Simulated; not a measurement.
# CoSi3Ni2: properties of a relaxed candidate

Aim: for this structure of CoSi3Ni2, get its elastic tensor and see how the gap depends on the level of theory.

Computed with an electronic-structure code (DFT PBE, scalar-relativistic, plane waves, PAW, unless a step names another level, unless a step's input says otherwise).

## (1) Starting point

It takes space group Pmmn (No. 59, orthorhombic). The conventional cell has a = 3.185 Å, b = 9.210 Å, c = 4.729 Å, α = 90.00°, β = 90.00°, γ = 90.00°. Co (site symmetry mm2) has 6 Si at 2.34 to 2.37 Å in its first shell of neighbours. Around Si (site symmetry m) lie 2 Co at 2.34 Å and 4 Ni at 2.34 to 2.39 Å and 4 Si at 2.65 to 2.73 Å. Si (site symmetry mm2) is surrounded by 2 Co at 2.36 to 2.37 Å and 4 Ni at 2.40 Å and 4 Si at 2.65 Å. Ni (site symmetry m) has 6 Si at 2.34 to 2.40 Å and 2 Ni at 2.63 Å in its first shell of neighbours.

As a file:

```
Co Si Ni
1.0
     3.18475    0.00000    0.00000
     0.00000    9.21034    0.00000
     0.00000    0.00000    4.72855
Co Si Ni
2 6 4
Direct
  0.50000 0.50000 0.66153
  0.00000 0.00000 0.33847
  0.50000 0.83975 0.15650
  0.50000 0.16025 0.15650
  0.50000 0.50000 0.16299
  0.00000 0.66025 0.84350
  0.00000 0.00000 0.83701
  0.00000 0.33975 0.84350
  0.50000 0.82771 0.66180
  0.50000 0.17229 0.66180
  0.00000 0.67229 0.33820
  0.00000 0.32771 0.33820
```

It is the end of an earlier relaxation with the same method, from a generated guess; it is a trial structure. At a tolerance of 0.05 Å it has space group Pmmn (No. 59); it has 11.56 Å³/atom, an uncorrected energy of -0.48 eV/atom over the elements and, on its mesh, gap none (metal).

## (2) Elastic constants, atoms relaxed

input.yaml

```yaml
crystal:
  lattice:
    - [3.1934800836, 0.0, 0.0]
    - [0.0, 9.1984680352, 0.0]
    - [0.0, 0.0, 4.7269519843]
  atoms:
    - { symbol: Co, position: [0.5, 0.5, 0.6612891724] }
    - { symbol: Co, position: [0.0, 0.0, 0.3387108276] }
    - { symbol: Si, position: [0.5, 0.8394274677, 0.1565756147] }
    - { symbol: Si, position: [0.5, 0.1605725323, 0.1565756147] }
    - { symbol: Si, position: [0.5, 0.5, 0.1623674224] }
    - { symbol: Si, position: [0.0, 0.6605725323, 0.8434243853] }
    - { symbol: Si, position: [0.0, 0.0, 0.8376325776] }
    - { symbol: Si, position: [0.0, 0.3394274677, 0.8434243853] }
    - { symbol: Ni, position: [0.5, 0.8280047615, 0.6615904034] }
    - { symbol: Ni, position: [0.5, 0.1719952385, 0.6615904034] }
    - { symbol: Ni, position: [0.0, 0.6719952385, 0.3384095966] }
    - { symbol: Ni, position: [0.0, 0.3280047615, 0.3384095966] }
basis:
  ecutwfc: 420
kpoints:
  mp_grid: { grid: [12, 4, 8] }
hamiltonian:
  xc: pbe
scf:
  occupations: { method: fermi_dirac, width: 0.15 }
output:
  forces: true
  stress: true
  eigenvalues: true
elastic:
  mode: relaxed_ion
  amplitude: 0.005
  stencil: two_point
```

Launch:

```sh
$ dft run input.yaml --threads 4 --pin off --max-ram 8192MiB --backend cpu --events-out ev --progress --plain --runs-dir out
```

Standard output:

```text
Warning: RAYON_NUM_THREADS=4 ignored (pool sized by the plan → 4); use --threads N
band count auto-derived: 82 (N_el = 130.0; filled up to band 65; 78 by the electrons, moments and atoms)
Engine: dft, aarch64-unknown-linux-gnu
Pseudopotentials: kind: paw
Pseudopotential: Co, paw, valence charge 17, recommended cutoff 420 eV (normal), Co.paw
Pseudopotential: Si, paw, valence charge 4, recommended cutoff 420 eV (normal), Si.paw
Pseudopotential: Ni, paw, valence charge 18, recommended cutoff 420 eV (normal), Ni.paw
Functional definition: PBE
  parameter kappa = 0.804
  parameter beta = 0.06672455060314922
  exchange = pbe_x(kappa = kappa, mu = beta*pi^2/3)
  correlation = pbe_c(beta = beta)
Crystal: 12 atoms, lattice volume = 138.855 Å³
Basis set: ecut = 420 eV, 2727 PW (Γ), exchange–correlation on 48×128×64 points (8 copies of the dense FFT grid, shifted against one another)
Bands: 82, of which v1, the nominal top of the filled ones, is band 65 counted from 1 (64 counted from 0)
Symmetry: 8 space group operations
Space group: Pmmn (ITA 59), of the structure as read, at distance tolerance 5.2e-5 Å
k-points: 105 of 384
Non-local potential: Co, projectors of the file, l = 0: 3, l = 1: 2, l = 2: 3, l = 3: 1
Non-local potential: Si, projectors of the file, l = 0: 2, l = 1: 2, l = 2: 2
Non-local potential: Ni, projectors of the file, l = 0: 3, l = 1: 2, l = 2: 3, l = 3: 1
PAW form: soft (Blöchl's): semilocal exchange-correlation on the pseudo side does not see the compensation charge
PAW one-centre angular grid: Co, 590 points (default); XC on 64 Gauss nodes
PAW one-centre angular grid: Si, 110 points (default); XC on 64 Gauss nodes
PAW one-centre angular grid: Ni, 590 points (default); XC on 64 Gauss nodes
Initial density: superposition of atomic densities (neutral atoms: chi_scale 0, normalization atom), corrected by the library's trained network
Initial wavefunctions: pseudopotential atomic-orbital guess
Functional: x = pbe(κ = 0.804, μ = 0.2195149727645171), c = pbe(β = 0.06672455060314922)
SCF iter   1: F=—  HF=-37431.869775 eV  |F-HF|=—  |Δ(HF+E_count)|=         —  Δρ=7.53e-3  dr2=5.11e-2  ethr=1.77e-3  ⟨swp⟩=6.2  Hψ=33154  notcnv=0  defer=108
preconditioner: auto → Kerker (q_TF=auto, 2.698 Å⁻¹)  [metal: Δε(μ)=0.024 eV  Ē_g=7.528 eV  σ=0.150 eV  W_gap=0.04  n_scr=44 (ndim 8)  ℏωp=28.5 eV  f_vac=0.000  D(μ)=3.11/eV (n_scr^D=16)]
SCF iter   2: F=—  HF=-37431.862761 eV  |F-HF|=—  |Δ(HF+E_count)|=   7.01e-3  Δρ=2.65e-3  dr2=6.85e-3  ethr=3.93e-5  ⟨swp⟩=2.1  Hψ=12179  notcnv=0  defer=103
SCF iter   3: F=—  HF=-37431.861450 eV  |F-HF|=—  |Δ(HF+E_count)|=   1.31e-3  Δρ=9.58e-4  dr2=1.75e-3  ethr=5.27e-6  ⟨swp⟩=2.3  Hψ=14444  notcnv=0  defer=103
SCF iter   4: F=—  HF=-37431.861237 eV  |F-HF|=—  |Δ(HF+E_count)|=   2.13e-4  Δρ=2.65e-4  dr2=1.83e-4  ethr=1.35e-6  ⟨swp⟩=1.2  Hψ=8755  notcnv=0  defer=103
SCF iter   5: F=—  HF=-37431.861195 eV  |F-HF|=—  |Δ(HF+E_count)|=   4.16e-5  Δρ=8.78e-5  dr2=8.35e-6  ethr=1.41e-7  ⟨swp⟩=2.1  Hψ=12042  notcnv=0  defer=103
SCF iter   6: F=—  HF=-37431.861211 eV  |F-HF|=—  |Δ(HF+E_count)|=   1.59e-5  Δρ=3.30e-5  dr2=1.43e-6  ethr=6.42e-9  ⟨swp⟩=2.0  Hψ=12426  notcnv=0  defer=103
SCF iter   7: F=—  HF=-37431.861211 eV  |F-HF|=—  |Δ(HF+E_count)|=   1.21e-7  Δρ=1.27e-5  dr2=2.06e-7  ethr=1.10e-9  ⟨swp⟩=2.4  Hψ=14354  notcnv=0  defer=103
SCF iter   8: F=—  HF=-37431.861211 eV  |F-HF|=—  |Δ(HF+E_count)|=   2.69e-8  Δρ=2.81e-6  dr2=7.28e-9  ethr=1.59e-10  ⟨swp⟩=1.5  Hψ=10171  notcnv=0  defer=103
SCF iter   9: F=—  HF=-37431.861211 eV  |F-HF|=—  |Δ(HF+E_count)|=   1.16e-9  Δρ=6.56e-7  dr2=3.48e-10  ethr=5.60e-12  ⟨swp⟩=2.1  Hψ=12367  notcnv=0  defer=103
SCF iter  10: F=—  HF=-37431.861211 eV  |F-HF|=—  |Δ(HF+E_count)|=  2.91e-11  Δρ=2.62e-7  dr2=8.99e-11  ethr=2.68e-13 (applied; sched 1.00e-12)  ⟨swp⟩=2.2  Hψ=14077  notcnv=0  defer=151
SCF iter  11: F=—  HF=-37431.861211 eV  |F-HF|=—  |Δ(HF+E_count)|=  7.28e-12  Δρ=6.61e-8  dr2=5.41e-12  ethr=6.91e-14 (applied; sched 1.00e-12)  ⟨swp⟩=1.0  Hψ=8374  notcnv=0  defer=188
SCF iter  12: F=—  HF=-37431.861211 eV  |F-HF|=—  |Δ(HF+E_count)|=    0.00e0  Δρ=1.50e-8  dr2=2.45e-13  ethr=4.16e-15 (applied; sched 1.00e-12)  ⟨swp⟩=2.4  Hψ=14788  notcnv=0  defer=236
SCF iter  13: F=-37431.861211 eV  HF=-37431.861211 eV  |F-HF|=7.28e-12  |Δ(HF+E_count)|=    0.00e0  Δρ=4.25e-9  dr2=1.55e-14  ethr=1.00e-12  ⟨swp⟩=9.1  Hψ=35296  notcnv=0
SCF 1 converged in 13 iterations: F = -37431.861211 eV  dr2 = 1.55e-14
relax step   1: F+E_penalty+E_count = -37431.86121113 eV  Δ(F+E_penalty+E_count) = +0.000e0 eV  max|allowed force component| = 3.548e-4 eV/Å  Δτ_max = 0.0000 Å  (13 SCF iters, accepted)
[... from here on, the SCF cycles and remarks between the steps are left out ...]
relax step   2: F+E_penalty+E_count = -37431.86121116 eV  Δ(F+E_penalty+E_count) = -2.990e-8 eV  max|allowed force component| = 1.563e-4 eV/Å  Δτ_max = 0.0000 Å  (10 SCF iters, accepted)
relax step   3: F+E_penalty+E_count = -37431.86121116 eV  Δ(F+E_penalty+E_count) = -3.733e-9 eV  max|allowed force component| = 4.949e-5 eV/Å  Δτ_max = 0.0000 Å  (11 SCF iters, accepted)
relax step   1: F+E_penalty+E_count = -37431.85893601 eV  Δ(F+E_penalty+E_count) = +0.000e0 eV  max|allowed force component| = 1.427e-2 eV/Å  Δτ_max = 0.0000 Å  (15 SCF iters, accepted)
relax step   2: F+E_penalty+E_count = -37431.85898381 eV  Δ(F+E_penalty+E_count) = -4.780e-5 eV  max|allowed force component| = 3.715e-3 eV/Å  Δτ_max = 0.0010 Å  (10 SCF iters, accepted)
relax step   3: F+E_penalty+E_count = -37431.85898887 eV  Δ(F+E_penalty+E_count) = -5.069e-6 eV  max|allowed force component| = 1.558e-3 eV/Å  Δτ_max = 0.0003 Å  (10 SCF iters, accepted)
relax step   4: F+E_penalty+E_count = -37431.85898961 eV  Δ(F+E_penalty+E_count) = -7.327e-7 eV  max|allowed force component| = 3.343e-4 eV/Å  Δτ_max = 0.0003 Å  (9 SCF iters, accepted)
relax step   5: F+E_penalty+E_count = -37431.85898964 eV  Δ(F+E_penalty+E_count) = -3.356e-8 eV  max|allowed force component| = 2.278e-4 eV/Å  Δτ_max = 0.0001 Å  (8 SCF iters, accepted)
relax step   6: F+E_penalty+E_count = -37431.85898965 eV  Δ(F+E_penalty+E_count) = -1.337e-8 eV  max|allowed force component| = 5.344e-6 eV/Å  Δτ_max = 0.0000 Å  (12 SCF iters, accepted)
relax step   1: F+E_penalty+E_count = -37431.85896412 eV  Δ(F+E_penalty+E_count) = +0.000e0 eV  max|allowed force component| = 1.413e-2 eV/Å  Δτ_max = 0.0000 Å  (15 SCF iters, accepted)
relax step   2: F+E_penalty+E_count = -37431.85901649 eV  Δ(F+E_penalty+E_count) = -5.237e-5 eV  max|allowed force component| = 1.352e-3 eV/Å  Δτ_max = 0.0012 Å  (10 SCF iters, accepted)
relax step   3: F+E_penalty+E_count = -37431.85901691 eV  Δ(F+E_penalty+E_count) = -4.195e-7 eV  max|allowed force component| = 1.207e-4 eV/Å  Δτ_max = 0.0002 Å  (8 SCF iters, accepted)
relax step   4: F+E_penalty+E_count = -37431.85901692 eV  Δ(F+E_penalty+E_count) = -8.775e-9 eV  max|allowed force component| = 2.369e-5 eV/Å  Δτ_max = 0.0000 Å  (12 SCF iters, accepted)
relax step   1: F+E_penalty+E_count = -37431.85904861 eV  Δ(F+E_penalty+E_count) = +0.000e0 eV  max|allowed force component| = 6.909e-3 eV/Å  Δτ_max = 0.0000 Å  (15 SCF iters, accepted)
relax step   2: F+E_penalty+E_count = -37431.85906475 eV  Δ(F+E_penalty+E_count) = -1.614e-5 eV  max|allowed force component| = 2.303e-3 eV/Å  Δτ_max = 0.0006 Å  (10 SCF iters, accepted)
relax step   3: F+E_penalty+E_count = -37431.85906658 eV  Δ(F+E_penalty+E_count) = -1.828e-6 eV  max|allowed force component| = 1.080e-3 eV/Å  Δτ_max = 0.0002 Å  (10 SCF iters, accepted)
relax step   4: F+E_penalty+E_count = -37431.85906661 eV  Δ(F+E_penalty+E_count) = -3.608e-8 eV  max|allowed force component| = 9.941e-4 eV/Å  Δτ_max = 0.0003 Å  (9 SCF iters, accepted)
relax step   5: F+E_penalty+E_count = -37431.85906701 eV  Δ(F+E_penalty+E_count) = -3.927e-7 eV  max|allowed force component| = 6.074e-5 eV/Å  Δτ_max = 0.0001 Å  (8 SCF iters, accepted)
relax step   6: F+E_penalty+E_count = -37431.85906701 eV  Δ(F+E_penalty+E_count) = -3.929e-10 eV  max|allowed force component| = 2.852e-6 eV/Å  Δτ_max = 0.0000 Å  (13 SCF iters, accepted)
relax step   1: F+E_penalty+E_count = -37431.85905767 eV  Δ(F+E_penalty+E_count) = +0.000e0 eV  max|allowed force component| = 6.798e-3 eV/Å  Δτ_max = 0.0000 Å  (15 SCF iters, accepted)
relax step   2: F+E_penalty+E_count = -37431.85907632 eV  Δ(F+E_penalty+E_count) = -1.864e-5 eV  max|allowed force component| = 6.304e-4 eV/Å  Δτ_max = 0.0007 Å  (10 SCF iters, accepted)
relax step   3: F+E_penalty+E_count = -37431.85907650 eV  Δ(F+E_penalty+E_count) = -1.798e-7 eV  max|allowed force component| = 8.724e-5 eV/Å  Δτ_max = 0.0002 Å  (9 SCF iters, accepted)
relax step   4: F+E_penalty+E_count = -37431.85907650 eV  Δ(F+E_penalty+E_count) = -3.973e-9 eV  max|allowed force component| = 7.263e-6 eV/Å  Δτ_max = 0.0000 Å  (12 SCF iters, accepted)
relax step   1: F+E_penalty+E_count = -37431.85666219 eV  Δ(F+E_penalty+E_count) = +0.000e0 eV  max|allowed force component| = 4.105e-2 eV/Å  Δτ_max = 0.0000 Å  (15 SCF iters, accepted)
relax step   2: F+E_penalty+E_count = -37431.85699043 eV  Δ(F+E_penalty+E_count) = -3.282e-4 eV  max|allowed force component| = 1.465e-2 eV/Å  Δτ_max = 0.0021 Å  (11 SCF iters, accepted)
relax step   3: F+E_penalty+E_count = -37431.85702232 eV  Δ(F+E_penalty+E_count) = -3.189e-5 eV  max|allowed force component| = 2.092e-3 eV/Å  Δτ_max = 0.0008 Å  (10 SCF iters, accepted)
relax step   4: F+E_penalty+E_count = -37431.85702346 eV  Δ(F+E_penalty+E_count) = -1.138e-6 eV  max|allowed force component| = 5.413e-4 eV/Å  Δτ_max = 0.0001 Å  (9 SCF iters, accepted)
relax step   5: F+E_penalty+E_count = -37431.85702352 eV  Δ(F+E_penalty+E_count) = -5.823e-8 eV  max|allowed force component| = 7.550e-4 eV/Å  Δτ_max = 0.0001 Å  (9 SCF iters, accepted)
relax step   6: F+E_penalty+E_count = -37431.85702363 eV  Δ(F+E_penalty+E_count) = -1.174e-7 eV  max|allowed force component| = 2.256e-5 eV/Å  Δτ_max = 0.0001 Å  (9 SCF iters, accepted)
relax step   1: F+E_penalty+E_count = -37431.85682052 eV  Δ(F+E_penalty+E_count) = +0.000e0 eV  max|allowed force component| = 3.972e-2 eV/Å  Δτ_max = 0.0000 Å  (15 SCF iters, accepted)
relax step   2: F+E_penalty+E_count = -37431.85717777 eV  Δ(F+E_penalty+E_count) = -3.572e-4 eV  max|allowed force component| = 2.773e-3 eV/Å  Δτ_max = 0.0027 Å  (11 SCF iters, accepted)
relax step   3: F+E_penalty+E_count = -37431.85717925 eV  Δ(F+E_penalty+E_count) = -1.480e-6 eV  max|allowed force component| = 3.693e-4 eV/Å  Δτ_max = 0.0002 Å  (9 SCF iters, accepted)
relax step   4: F+E_penalty+E_count = -37431.85717929 eV  Δ(F+E_penalty+E_count) = -4.093e-8 eV  max|allowed force component| = 4.091e-5 eV/Å  Δτ_max = 0.0000 Å  (9 SCF iters, accepted)
relax step   1: F+E_penalty+E_count = -37431.85973552 eV  Δ(F+E_penalty+E_count) = +0.000e0 eV  max|allowed force component| = 2.064e-2 eV/Å  Δτ_max = 0.0000 Å  (13 SCF iters, accepted)
relax step   2: F+E_penalty+E_count = -37431.85980907 eV  Δ(F+E_penalty+E_count) = -7.355e-5 eV  max|allowed force component| = 7.048e-3 eV/Å  Δτ_max = 0.0013 Å  (11 SCF iters, accepted)
relax step   3: F+E_penalty+E_count = -37431.85982040 eV  Δ(F+E_penalty+E_count) = -1.133e-5 eV  max|allowed force component| = 2.082e-3 eV/Å  Δτ_max = 0.0007 Å  (10 SCF iters, accepted)
relax step   4: F+E_penalty+E_count = -37431.85982177 eV  Δ(F+E_penalty+E_count) = -1.374e-6 eV  max|allowed force component| = 1.434e-4 eV/Å  Δτ_max = 0.0002 Å  (10 SCF iters, accepted)
relax step   5: F+E_penalty+E_count = -37431.85982178 eV  Δ(F+E_penalty+E_count) = -3.463e-9 eV  max|allowed force component| = 9.376e-5 eV/Å  Δτ_max = 0.0000 Å  (12 SCF iters, accepted)
relax step   6: F+E_penalty+E_count = -37431.85982178 eV  Δ(F+E_penalty+E_count) = -2.772e-9 eV  max|allowed force component| = 8.171e-6 eV/Å  Δτ_max = 0.0000 Å  (13 SCF iters, accepted)
relax step   1: F+E_penalty+E_count = -37431.85973552 eV  Δ(F+E_penalty+E_count) = +0.000e0 eV  max|allowed force component| = 2.064e-2 eV/Å  Δτ_max = 0.0000 Å  (13 SCF iters, accepted)
relax step   2: F+E_penalty+E_count = -37431.85982149 eV  Δ(F+E_penalty+E_count) = -8.597e-5 eV  max|allowed force component| = 1.150e-3 eV/Å  Δτ_max = 0.0020 Å  (11 SCF iters, accepted)
relax step   3: F+E_penalty+E_count = -37431.85982175 eV  Δ(F+E_penalty+E_count) = -2.622e-7 eV  max|allowed force component| = 3.753e-4 eV/Å  Δτ_max = 0.0001 Å  (10 SCF iters, accepted)
relax step   4: F+E_penalty+E_count = -37431.85982178 eV  Δ(F+E_penalty+E_count) = -2.662e-8 eV  max|allowed force component| = 2.477e-5 eV/Å  Δτ_max = 0.0000 Å  (13 SCF iters, accepted)
relax step   1: F+E_penalty+E_count = -37431.85972870 eV  Δ(F+E_penalty+E_count) = +0.000e0 eV  max|allowed force component| = 2.078e-2 eV/Å  Δτ_max = 0.0000 Å  (12 SCF iters, accepted)
relax step   2: F+E_penalty+E_count = -37431.85978065 eV  Δ(F+E_penalty+E_count) = -5.195e-5 eV  max|allowed force component| = 8.693e-3 eV/Å  Δτ_max = 0.0012 Å  (9 SCF iters, accepted)
relax step   3: F+E_penalty+E_count = -37431.85979166 eV  Δ(F+E_penalty+E_count) = -1.101e-5 eV  max|allowed force component| = 1.382e-3 eV/Å  Δτ_max = 0.0007 Å  (9 SCF iters, accepted)
relax step   4: F+E_penalty+E_count = -37431.85979224 eV  Δ(F+E_penalty+E_count) = -5.806e-7 eV  max|allowed force component| = 2.146e-4 eV/Å  Δτ_max = 0.0002 Å  (9 SCF iters, accepted)
relax step   5: F+E_penalty+E_count = -37431.85979227 eV  Δ(F+E_penalty+E_count) = -2.891e-8 eV  max|allowed force component| = 6.756e-5 eV/Å  Δτ_max = 0.0000 Å  (13 SCF iters, accepted)
relax step   6: F+E_penalty+E_count = -37431.85979227 eV  Δ(F+E_penalty+E_count) = -1.419e-9 eV  max|allowed force component| = 1.238e-5 eV/Å  Δτ_max = 0.0000 Å  (11 SCF iters, accepted)
relax step   1: F+E_penalty+E_count = -37431.85972870 eV  Δ(F+E_penalty+E_count) = +0.000e0 eV  max|allowed force component| = 2.078e-2 eV/Å  Δτ_max = 0.0000 Å  (12 SCF iters, accepted)
relax step   2: F+E_penalty+E_count = -37431.85979221 eV  Δ(F+E_penalty+E_count) = -6.351e-5 eV  max|allowed force component| = 6.323e-4 eV/Å  Δτ_max = 0.0018 Å  (9 SCF iters, accepted)
relax step   3: F+E_penalty+E_count = -37431.85979227 eV  Δ(F+E_penalty+E_count) = -5.290e-8 eV  max|allowed force component| = 2.529e-4 eV/Å  Δτ_max = 0.0000 Å  (9 SCF iters, accepted)
relax step   4: F+E_penalty+E_count = -37431.85979227 eV  Δ(F+E_penalty+E_count) = -6.024e-9 eV  max|allowed force component| = 1.870e-5 eV/Å  Δτ_max = 0.0000 Å  (12 SCF iters, accepted)
relax step   1: F+E_penalty+E_count = -37431.85973724 eV  Δ(F+E_penalty+E_count) = +0.000e0 eV  max|allowed force component| = 8.764e-3 eV/Å  Δτ_max = 0.0000 Å  (11 SCF iters, accepted)
relax step   2: F+E_penalty+E_count = -37431.85975489 eV  Δ(F+E_penalty+E_count) = -1.765e-5 eV  max|allowed force component| = 4.356e-3 eV/Å  Δτ_max = 0.0006 Å  (8 SCF iters, accepted)
relax step   3: F+E_penalty+E_count = -37431.85976020 eV  Δ(F+E_penalty+E_count) = -5.310e-6 eV  max|allowed force component| = 3.292e-4 eV/Å  Δτ_max = 0.0006 Å  (8 SCF iters, accepted)
SCF iter   1: F=—  HF=-37431.859754 eV  |F-HF|=—  |Δ(HF+E_count)|=         —  Δρ=1.32e-5  dr2=2.29e-7  ethr=1.54e-10  ⟨swp⟩=6.1  Hψ=45409  notcnv=0
SCF iter   2: F=—  HF=-37431.859760 eV  |F-HF|=—  |Δ(HF+E_count)|=   5.75e-6  Δρ=7.44e-6  dr2=8.55e-8  ethr=1.54e-10  ⟨swp⟩=2.0  Hψ=17832  notcnv=0
SCF iter   3: F=—  HF=-37431.859760 eV  |F-HF|=—  |Δ(HF+E_count)|=   2.64e-8  Δρ=2.15e-6  dr2=5.50e-9  ethr=6.57e-11  ⟨swp⟩=2.0  Hψ=15162  notcnv=0
SCF iter   4: F=—  HF=-37431.859760 eV  |F-HF|=—  |Δ(HF+E_count)|=   1.03e-9  Δρ=8.99e-7  dr2=4.70e-10  ethr=4.23e-12  ⟨swp⟩=2.0  Hψ=14601  notcnv=0
SCF iter   5: F=—  HF=-37431.859760 eV  |F-HF|=—  |Δ(HF+E_count)|=  1.09e-10  Δρ=4.62e-7  dr2=1.84e-10  ethr=3.62e-13 (applied; sched 1.00e-12)  ⟨swp⟩=2.4  Hψ=18299  notcnv=0
SCF iter   6: F=—  HF=-37431.859760 eV  |F-HF|=—  |Δ(HF+E_count)|=  7.28e-12  Δρ=9.58e-8  dr2=1.14e-11  ethr=1.42e-13 (applied; sched 1.00e-12)  ⟨swp⟩=2.0  Hψ=15768  notcnv=0
Step cancelled. What follows is not a result of the run: it is the report of the last solve that finished, which converged after 8 SCF iterations.
Free energy (F): -37431.859760 eV
Harris-Foulkes:  -37431.859760 eV  (|F-HF|=0.00e0)
Internal energy: -37431.602876 eV  (E = F + TS)
E sigma→0 (E₀):  -37431.731318 eV
Entropy (-TS):   -0.256884 eV (-21.407 meV/atom)
Fermi energy:    15.415862 eV
--- Per-component energies (eV) ---
  E_band       = -1736.793624
  E_kinetic    = 2316.833137
  E_local      = -25234.345078  (includes V_loc(G=0)·N_el)
  E_nonlocal   = 3603.978485
  E_hartree    = 10917.549261
  E_xc         = -1003.253674
  E_vxc        = -1148.694769  (∫ρ·V_xc dr)
  E_paw        = -12633.638877  (= ΣΔE_a)
  E_vpaw       = -3109.666015  (= ΣTr[D̂ρ^β])
  E_aug_tail   = 0.002101  (compensation charges beyond the density's cutoff)
  E_ewald      = -15398.728233
  E_smearing   = -0.256884  (= −TS)
  E_closure    = 0.000000  (closes the sum)
  Σ components = -37431.859760   (vs F -37431.859760, Δ=0.00e0)
--- Forces (eV/Å), atoms counted from 1 ---
  atom   1  Co     0.00000000     0.00000000    -0.00011052
  atom   2  Co     0.00000000     0.00000000     0.00011052
  atom   3  Si    -0.00016689    -0.00002805    -0.00004930
  atom   4  Si     0.00016689     0.00002805    -0.00004930
  atom   5  Si     0.00000000    -0.00000000     0.00002477
  atom   6  Si     0.00016689     0.00002805     0.00004930
  atom   7  Si     0.00000000     0.00000000    -0.00002477
  atom   8  Si    -0.00016689    -0.00002805     0.00004930
  atom   9  Ni    -0.00032924     0.00001463    -0.00001488
  atom  10  Ni     0.00032924    -0.00001463    -0.00001488
  atom  11  Ni     0.00032924    -0.00001463     0.00001488
  atom  12  Ni    -0.00032924     0.00001463     0.00001488
  max |Σ_I F_I| component: 1.08e-19 eV/Å
End of that report.
Error: SIGTERM received: cancelled by the caller after 6 completed SCF iterations
```

Wall time 33 min (4 threads of Arm Neoverse V1, shared host).

The run hit its time limit, so its numbers aren't used.

(Continued in part 2 of 3.)
